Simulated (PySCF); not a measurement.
# C₆H₁₂O₂: a tour of settings, part 3 of 3

PySCF 2.14.0. Atoms count from 0. Earlier steps stand in the parts before.

## 6. J couplings: BHandHLYP/pcSseg-0

What the job is given:

```
{"job": {"kind": "j", "xc": "BHandHLYP", "basis": "pcSseg-0", "grid": 0, "scf": {"max_cycle": 72}}, "charge": 0, "multiplicity": 1}
C     -2.882326    -0.628804    -0.361816
C     -1.144910    -0.262062    -1.249621
O     -0.422645    -0.559051    -0.218576
C     -0.275027     0.367594     0.834706
C      1.160447     0.293226     1.370130
C      2.109267     0.875205     0.337270
C      2.632468    -0.121916    -0.654469
O      2.374569     2.050386     0.308284
H     -3.084583     0.100558     0.418913
H     -2.870900    -1.622319     0.079746
H     -3.682002    -0.578502    -1.095532
H     -1.534612     0.684609    -1.430377
H     -1.404335    -1.035709    -1.881904
H     -0.974868     0.136055     1.650601
H     -0.482392     1.386973     0.476636
H      1.401157    -0.747951     1.578580
H      1.215966     0.884823     2.284282
H      1.789871    -0.677318    -1.061355
H      3.287142    -0.827040    -0.146108
H      3.183507     0.376555    -1.447305
```

Method: BHandHLYP/pcSseg-0 indirect spin-spin coupling, non-relativistic, gas phase.

The program printed:

```text
final grid: 16128 points
cycle   1  E = -384.9159026850  dE =  1.213e+00  |g| = 8.505e-01  |ddm| = 4.135e+00
cycle   2  E = -384.7661931627  dE =  1.497e-01  |g| = 1.288e+00  |ddm| = 2.683e+00
cycle   3  E = -385.0768700907  dE = -3.107e-01  |g| = 1.131e-01  |ddm| = 1.847e+00
cycle   4  E = -385.0791338301  dE = -2.264e-03  |g| = 6.014e-02  |ddm| = 1.530e-01
cycle   5  E = -385.0798119364  dE = -6.781e-04  |g| = 9.075e-03  |ddm| = 8.266e-02
cycle   6  E = -385.0798331370  dE = -2.120e-05  |g| = 3.674e-03  |ddm| = 1.732e-02
cycle   7  E = -385.0798367785  dE = -3.642e-06  |g| = 6.989e-04  |ddm| = 9.891e-03
cycle   8  E = -385.0798369178  dE = -1.393e-07  |g| = 2.415e-04  |ddm| = 1.867e-03
cycle   9  E = -385.0798369321  dE = -1.428e-08  |g| = 6.964e-05  |ddm| = 4.077e-04
cycle  10  E = -385.0798369333  dE = -1.206e-09  |g| = 2.705e-05  |ddm| = 1.161e-04
cycle  11  E = -385.0798369336  dE = -2.337e-10  |g| = 7.420e-06  |ddm| = 4.215e-05
converged SCF energy = -385.0798369336

Indirect spin-spin couplings (Hz)
  i      j    bonds     total        FC       PSO       DSO        SD
  0 C    1 C    1     89.925    88.432     1.352     0.140         -
  0 C    2 O    2    -31.636   -31.537    -0.072    -0.027         -
  0 C    3 C    3      0.255     0.248    -0.016     0.023         -
  0 C    4 C    4      0.223     0.234     0.026    -0.037         -
  0 C    6 C    6     -0.948    -0.937     0.021    -0.031         -
  0 C    8 H    1    172.231   170.378     1.231     0.623         -
  0 C    9 H    1    181.761   180.040     1.118     0.603         -
  0 C   10 H    1    168.461   166.592     1.307     0.561         -
  0 C   11 H    2    -55.835   -56.024    -0.059     0.248         -
  0 C   12 H    2    -52.724   -52.850    -0.107     0.233         -
  0 C   13 H    4      6.050     5.864    -0.030     0.217         -
  0 C   14 H    4      1.413     1.373     0.003     0.037         -
  0 C   16 H    5     -0.304    -0.221     0.078    -0.161         -
  0 C   17 H    7      0.212     0.223     0.060    -0.071         -
  1 C    2 O    1      2.225    -1.510     3.893    -0.158         -
  1 C    3 C    2     -6.290    -5.794    -0.443    -0.052         -
  1 C    4 C    3      6.481     6.566    -0.010    -0.075         -
  1 C    5 C    4     -0.368    -0.378     0.008     0.002         -
  1 C    8 H    2     -3.582    -3.645     0.106    -0.043         -
  1 C    9 H    2     -3.951    -4.092     0.195    -0.054         -
  1 C   10 H    2     -4.903    -5.159     0.262    -0.005         -
  1 C   11 H    1    208.411   206.791     0.493     1.128         -
  1 C   12 H    1    226.228   224.675     0.457     1.095         -
  1 C   13 H    3     -1.095    -0.757    -0.005    -0.333         -
  1 C   14 H    3      5.498     5.550    -0.201     0.149         -
  1 C   15 H    4     -0.616    -0.361     0.083    -0.337         -
  1 C   16 H    4      0.712     0.952     0.138    -0.378         -
  1 C   17 H    6      0.221     0.045    -0.088     0.264         -
  2 O    3 C    1      9.276    10.087    -0.639    -0.172         -
  2 O    4 C    2    -11.087   -11.083     0.030    -0.033         -
  2 O    5 C    3      0.267     0.255     0.051    -0.039         -
  2 O    6 C    4     -3.714    -3.727     0.042    -0.029         -
  2 O    8 H    3      0.926     1.018    -0.080    -0.012         -
  2 O    9 H    3      0.519     0.657    -0.060    -0.077         -
  2 O   10 H    3     -1.120    -1.367     0.071     0.176         -
  2 O   11 H    2     -2.185    -2.039    -0.370     0.224         -
  2 O   12 H    2    -23.804   -23.555    -0.404     0.155         -
  2 O   13 H    2     -7.207    -6.586    -0.632     0.011         -
  2 O   14 H    2     -1.097    -0.617    -0.493     0.013         -
  2 O   15 H    3     -3.613    -3.314    -0.158    -0.141         -
  2 O   16 H    3    -10.281   -10.417    -0.058     0.194         -
  2 O   17 H    5      0.873     0.945     0.285    -0.357         -
  3 C    4 C    1     88.301    88.494    -0.464     0.271         -
  3 C    5 C    2    -12.645   -12.483    -0.253     0.091         -
  3 C    6 C    3     -0.124    -0.122     0.002    -0.004         -
  3 C    7 O    3     -6.101    -6.148     0.041     0.005         -
  3 C    8 H    4      0.682     0.516    -0.120     0.287         -
  3 C   10 H    4      0.696     0.871     0.076    -0.251         -
  3 C   11 H    3      5.753     5.760    -0.077     0.070         -
  3 C   12 H    3     13.389    13.850     0.147    -0.609         -
  3 C   13 H    1    180.113   178.525     0.432     1.156         -
  3 C   14 H    1    160.476   158.780     0.475     1.221         -
  3 C   15 H    2    -12.193   -12.320     0.073     0.054         -
  3 C   16 H    2     -6.764    -6.906     0.078     0.063         -
  3 C   17 H    4     -1.129    -1.210    -0.056     0.138         -
  3 C   18 H    4     -1.384    -1.293     0.099    -0.189         -
  3 C   19 H    4     -0.427    -0.285     0.095    -0.237         -
  4 C    5 C    1     94.997    96.352    -1.661     0.306         -
  4 C    6 C    2     19.698    19.898    -0.223     0.022         -
  4 C    7 O    2     -5.278    -7.221     1.924     0.019         -
  4 C    9 H    5     -0.170    -0.107     0.048    -0.112         -
  4 C   10 H    5     -0.378    -0.242     0.094    -0.231         -
  4 C   11 H    4     -0.192    -0.067     0.083    -0.207         -
  4 C   12 H    4     -0.508    -0.291     0.117    -0.333         -
  4 C   13 H    2     -5.999    -6.020     0.010     0.011         -
  4 C   14 H    2     -6.646    -6.705     0.019     0.040         -
  4 C   15 H    1    154.281   151.792     1.390     1.099         -
  4 C   16 H    1    150.115   147.589     1.465     1.061         -
  4 C   17 H    3      0.366     0.323    -0.127     0.170         -
  4 C   18 H    3      0.592     0.564    -0.020     0.048         -
  4 C   19 H    3      5.327     5.556     0.162    -0.392         -
  5 C    6 C    1     99.148   100.898    -2.022     0.273         -
  5 C    7 O    1     13.901   -11.103    25.128    -0.124         -
  5 C   13 H    3      8.130     8.260     0.155    -0.286         -
  5 C   14 H    3      4.460     4.225    -0.084     0.319         -
  5 C   15 H    2     -8.490    -8.198    -0.416     0.124         -
  5 C   16 H    2    -10.788   -10.553    -0.320     0.085         -
  5 C   17 H    2    -14.450   -14.331    -0.287     0.167         -
  5 C   18 H    2    -14.885   -14.833    -0.142     0.090         -
  5 C   19 H    2     -9.930    -9.464    -0.469     0.003         -
  6 C    7 O    2     -4.648    -7.116     2.435     0.033         -
  6 C   11 H    6     -0.165    -0.105     0.026    -0.086         -
  6 C   12 H    6     -0.242    -0.177     0.003    -0.068         -
  6 C   13 H    4      0.341     0.504     0.148    -0.311         -
  6 C   15 H    3      0.759     0.644    -0.066     0.181         -
  6 C   16 H    3      2.897     3.113     0.172    -0.389         -
  6 C   17 H    1    149.940   147.616     1.418     0.906         -
  6 C   18 H    1    144.918   142.380     1.702     0.835         -
  6 C   19 H    1    152.224   149.877     1.534     0.813         -
  7 O   13 H    4     -0.766    -0.849    -0.078     0.160         -
  7 O   15 H    3     -3.102    -4.219     0.839     0.278         -
  7 O   16 H    3     -2.392    -3.047     0.657    -0.002         -
  7 O   17 H    3     -6.505    -7.361     0.620     0.236         -
  7 O   18 H    3     -6.979    -7.708     0.505     0.225         -
  7 O   19 H    3     -1.066    -2.065     0.988     0.010         -
  8 H    9 H    2    -13.715   -12.370     1.003    -2.348         -
  8 H   10 H    2    -14.755   -13.350     1.042    -2.447         -
  8 H   11 H    3      4.631     4.375    -0.292     0.548         -
  8 H   12 H    3      0.914     2.165     0.640    -1.890         -
  8 H   13 H    5      0.943    -0.257    -0.938     2.138         -
  8 H   14 H    5      0.606     0.007    -0.471     1.071         -
  8 H   15 H    6     -0.271    -0.001     0.219    -0.489         -
  8 H   17 H    8     -0.303    -0.010     0.229    -0.522         -
  8 H   18 H    8     -0.369     0.001     0.299    -0.669         -
  8 H   19 H    8     -0.377    -0.011     0.290    -0.656         -
  9 H   10 H    2    -14.951   -13.484     1.062    -2.529         -
  9 H   11 H    3      1.201     2.419     0.662    -1.879         -
  9 H   12 H    3      4.233     4.110    -0.142     0.265         -
  9 H   14 H    5     -0.578     0.014     0.347    -0.940         -
  9 H   16 H    6     -0.314     0.021     0.257    -0.592         -
  9 H   18 H    8     -0.232     0.001     0.180    -0.413         -
  9 H   19 H    8     -0.378    -0.015     0.271    -0.635         -
 10 H   11 H    3      4.743     4.572    -0.139     0.310         -
 10 H   12 H    3      4.868     4.563    -0.197     0.502         -
 10 H   13 H    5     -1.230    -0.632     0.295    -0.893         -
 10 H   14 H    5     -0.444    -0.005     0.224    -0.663         -
 10 H   15 H    6     -0.500     0.024     0.342    -0.866         -
 10 H   16 H    6     -0.389     0.114     0.362    -0.866         -
 10 H   17 H    8     -0.262    -0.017     0.192    -0.438         -
 10 H   18 H    8     -0.387     0.002     0.290    -0.678         -
 10 H   19 H    8     -0.344    -0.021     0.243    -0.565         -
 11 H   12 H    2     -1.969    -0.184     1.452    -3.237         -
 11 H   13 H    4      0.265     0.804     0.216    -0.755         -
 11 H   14 H    4      1.279     0.085    -1.050     2.244         -
 11 H   15 H    5     -0.881    -0.035     0.519    -1.364         -
 11 H   16 H    5     -0.677    -0.118     0.409    -0.969         -
 11 H   18 H    7     -0.591     0.008     0.404    -1.002         -
 11 H   19 H    7     -0.194     0.023     0.117    -0.333         -
 12 H   13 H    4     -0.716     0.507     0.580    -1.804         -
 12 H   14 H    4     -1.865    -0.599     0.635    -1.901         -
 12 H   15 H    5     -0.680    -0.015     0.302    -0.967         -
 12 H   16 H    5     -0.700     0.209     0.589    -1.498         -
 12 H   17 H    7      0.404     0.063    -0.305     0.645         -
 12 H   18 H    7     -0.377     0.014     0.238    -0.629         -
 12 H   19 H    7     -0.233     0.041     0.152    -0.426         -
 13 H   14 H    2    -12.864   -12.155     0.668    -1.377         -
 13 H   15 H    3      2.878     3.004     0.092    -0.218         -
 13 H   16 H    3      3.015     2.818    -0.160     0.357         -
 13 H   17 H    5     -0.849    -0.201     0.432    -1.081         -
 13 H   18 H    5     -0.901    -0.312     0.493    -1.082         -
 13 H   19 H    5     -0.638     0.183     0.619    -1.440         -
 14 H   15 H    3      7.400     8.851     0.995    -2.446         -
 14 H   16 H    3      1.220     1.255     0.071    -0.106         -
 14 H   18 H    5     -0.728    -0.021     0.552    -1.259         -
 14 H   19 H    5     -0.392     0.005     0.267    -0.664         -
 15 H   16 H    2    -13.734   -12.779     0.921    -1.877         -
 15 H   18 H    4      0.884     0.095    -0.663     1.452         -
 16 H   17 H    4     -0.545     0.397     0.666    -1.608         -
 16 H   18 H    4     -1.152    -0.587     0.412    -0.977         -
 16 H   19 H    4      0.165     1.166     0.741    -1.742         -
 17 H   18 H    2    -19.563   -18.643     0.999    -1.919         -
 17 H   19 H    2    -14.250   -13.016     0.956    -2.190         -
 18 H   19 H    2    -15.467   -14.202     1.055    -2.319         -
```

Run time: 9.8 s. Hardware: 1 thread of AMD EPYC 7R13, shared host; peak memory 0.71 GiB.

It converged, yet the result is unsound: one atom of the first bond was moved so that the bond is 1.3 times as long; grid level 0 is too coarse. Its HOMO lies at -7.23 eV, against -8.13 eV in step 4 (WP04/6-31++G**), a different level, so the two don't compare directly.

## 7. Outcome

The summary covers parts 1 to 3.

```
                                                                             quantity                                                                                       value
                                       largest coupling of the table (WP04/6-31++G**)                                             1J(C,H) C3–H13, 171.0 Hz (mean over like pairs)
shieldings of C, H (B97-D/3-21G, tetrahydrofuran, a mean where the table joins atoms)  C5 22.5, C3 139.5, C1 141.1, C4 162.5, C6 172.8, C0 189.5, H11 29.0, H13 29.1 ppm and more
                                                        property runs in this session                                             5, of which 0 failed and 3 gave unsound results
```

**Reading.** Single values in the summary come from the first sound run of each kind (B97-D/3-21G; WP04/6-31++G**), which need not be the best level. Of the pairs tabulated at WP04/6-31++G**, C3–H13 (mean over like pairs) couples most strongly (171.0 Hz; Fermi contact 170.0 Hz). Couplings across rotatable bonds belong to this one conformer; where others are populated, the observed values are averages, and the simulated multiplets take (2 J gauche + J anti)/3 across rotating chain bonds. At B97-D/3-21G: Shielding is most anisotropic at O7 (span 1065 ppm, paramagnetic term -610 ppm). Couplings from bases without tight functions are rough.
